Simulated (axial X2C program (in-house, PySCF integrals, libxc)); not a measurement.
**DbCl⁺: properties at the nuclei**

Wanted for DbCl⁺: properties at the nuclei, at the two-component level.

Method: two-component X2C with atomic mean-field terms, Db dyall-cv3z, Cl dyall-av3z; program: an in-house X2C program for linear molecules on PySCF integrals.

All values are calculated.

## 1. Set-up

The input, task.json:

```json
{
 "zs": [
  105,
  17
 ],
 "q": 1,
 "bas": [
  "dyall-cv3z",
  "dyall-av3z"
 ],
 "r0": 2.48,
 "levels": [
  "PBE0",
  "HF",
  "BP86",
  "PBE50",
  "r2SCAN"
 ],
 "nst": 3
}
```

Keys: zs atomic numbers; q charge; bas basis sets; r0 starting distance in Å; levels methods (HF also brings MP2); nst determinants followed.

Run with:

```bash
$ python soeom.py task.json out
```

Nuclei are Gaussian, cores are contracted, and the Gaunt term is on.

## 2. Expectation values, lowest determinant

R = 2.215 Å. State: Ω = 3/2 (excess of +ω over −ω: ω = 3/2).

Output of the PBE0 run:

```text
two-component X2C + atomic mean field  PBE0
basis functions 284  fitting functions 1262  grid points 5079
iter        total energy     max residual
   1     -40104.427434570     6.78e-05
   2     -40104.427434570     1.10e-06
converged
one-electron -54913.73601776  Coulomb 15090.90997721  exact exchange -161.48509441  xc functional -497.25110140  nuclear repulsion 426.44754921  atomic mean-field constant -49.31274743
```

The highest occupied spinor is 96% Db d.

| level | Eeff magnitude (GV/cm) | Ws magnitude Db (kHz) | A∥/gI Db (MHz) | qzz Db (a.u.) | A∥/gI Cl (MHz) | qzz Cl (a.u.) |
| --- | --- | --- | --- | --- | --- | --- |
| PBE0 | 127 | 181 | 1680 | -2.82 | 12.3 | 0.64 |
| HF | 911 | 1300 | -2210 | -14.32 | 2.63 | 0.42 |
| BP86 | 62.5 | 90.5 | 1610 | -0.72 | 14 | 0.56 |
| PBE50 | 326 | 464 | 2270 | -5.95 | 11 | 0.65 |
| r2SCAN | 140 | 197 | 1410 | -2.83 | 17.5 | 0.61 |

Eeff is the effective electric field on the electron dipole moment in this Ω state and Ws the scalar–pseudoscalar constant (defined with the proton number Z and per Ω); A∥ is the parallel hyperfine constant, which follows by multiplying with the nuclear g factor gI = μI/(I μN); qzz is the electric field gradient, eQq0 = 234.96 MHz × Q/barn × qzz. The operators were transformed with the bare-nucleus X2C matrices.

## 3. Expectation values, a higher determinant

R = 2.215 Å. State: Ω = 3/2 (excess of +ω over −ω: ω = 1/2, ω = -3/2, ω = 5/2), 1.00 eV above the lowest in the PBE0 search for states (made at or near this distance, with looser thresholds).

Output of the PBE0 run:

```text
two-component X2C + atomic mean field  PBE0
basis functions 284  fitting functions 1262  grid points 5079
iter        total energy     max residual
   1     -40104.390534953     7.74e-05
   2     -40104.390534953     3.31e-06
converged
one-electron -54918.09473285  Coulomb 15095.43226355  exact exchange -161.52284491  xc functional -497.34002252  nuclear repulsion 426.44754921  atomic mean-field constant -49.31274743
```

The highest occupied spinor is 98% Db d.

| level | Eeff magnitude (GV/cm) | Ws magnitude Db (kHz) | A∥/gI Db (MHz) | qzz Db (a.u.) | A∥/gI Cl (MHz) | qzz Cl (a.u.) |
| --- | --- | --- | --- | --- | --- | --- |
| PBE0 | 230 | 313 | 16300 | 3.61 | 31.7 | 0.85 |
| HF | 242 | 328 | 17300 | -1.37 | 13.2 | 0.74 |
| BP86 | 231 | 315 | 15800 | 5.01 | 38.8 | 0.82 |
| PBE50 | 228 | 310 | 16900 | 2.16 | 25.5 | 0.86 |
| r2SCAN | 202 | 275 | 16400 | 4.00 | 29.9 | 0.80 |

## 4. Expectation values, a higher determinant

R = 2.215 Å. State: Ω = 5/2 (excess of +ω over −ω: ω = 5/2), 1.10 eV above the lowest in the PBE0 search for states (made at or near this distance, with looser thresholds).

Output of the PBE0 run:

```text
two-component X2C + atomic mean field  PBE0
basis functions 284  fitting functions 1262  grid points 5079
iter        total energy     max residual
   1     -40104.387071081     7.42e-05
   2     -40104.387071082     1.49e-06
converged
one-electron -54912.47785766  Coulomb 15089.67607094  exact exchange -161.48296157  xc functional -497.23712457  nuclear repulsion 426.44754921  atomic mean-field constant -49.31274743
```

The highest occupied spinor is 98% Db d.

| level | Eeff magnitude (GV/cm) | Ws magnitude Db (kHz) | A∥/gI Db (MHz) | qzz Db (a.u.) | A∥/gI Cl (MHz) | qzz Cl (a.u.) |
| --- | --- | --- | --- | --- | --- | --- |
| PBE0 | 72.8 | 60.8 | 345 | -3.14 | -5.84 | 0.65 |
| HF | 816 | 690 | 462 | -14.27 | -12 | 0.42 |
| BP86 | 56.4 | 47.1 | 397 | -1.55 | -2.75 | 0.56 |
| PBE50 | 108 | 90.2 | 219 | -4.99 | -8.58 | 0.69 |
| r2SCAN | 132 | 110 | 533 | -4.01 | -5.57 | 0.61 |

## 5. What came out

| quantity | value |
| --- | --- |
| lowest determinant | Ω = 3/2 (excess of +ω over −ω: ω = 3/2) |
| Eeff magnitude (GV/cm), PBE0 | 127 |
| Ws magnitude Db (kHz), PBE0 | 181 |
| A∥/gI Db (MHz), PBE0 | 1680 |
| qzz Db (a.u.), PBE0 | -2.82 |
| higher determinant | Ω = 3/2 (excess of +ω over −ω: ω = 1/2, ω = -3/2, ω = 5/2) |
| Eeff magnitude (GV/cm), PBE0, higher determinant | 230 |
| Ws magnitude Db (kHz), PBE0, higher determinant | 313 |
| A∥/gI Db (MHz), PBE0, higher determinant | 16300 |
| qzz Db (a.u.), PBE0, higher determinant | 3.61 |
| higher determinant | Ω = 5/2 (excess of +ω over −ω: ω = 5/2) |
| Eeff magnitude (GV/cm), PBE0, higher determinant | 72.8 |
| Ws magnitude Db (kHz), PBE0, higher determinant | 60.8 |
| A∥/gI Db (MHz), PBE0, higher determinant | 345 |
| qzz Db (a.u.), PBE0, higher determinant | -3.14 |

What this shows: In the first state, the effective field runs from 62.5 to 911 GV/cm over the mean-field levels, so the levels don't agree on it. The expectation values come from single determinants, which for open shells can mix terms of unlike spin or miss the lowest Ω, so a determinant need not be a state. Eeff is the effective electric field on the electron dipole moment in this Ω state and Ws the scalar–pseudoscalar constant (defined with the proton number Z and per Ω); A∥ is the parallel hyperfine constant, which follows by multiplying with the nuclear g factor gI = μI/(I μN); qzz is the electric field gradient, eQq0 = 234.96 MHz × Q/barn × qzz. The operators were transformed with the bare-nucleus X2C matrices.

Time and hardware: 3 timed runs behind this (inputs of 2 atoms) took 8.3 to 11 s of wall time each, on one thread of Intel Xeon 6975P-C (Granite Rapids). The hosts were shared with other jobs, which can slow a run.
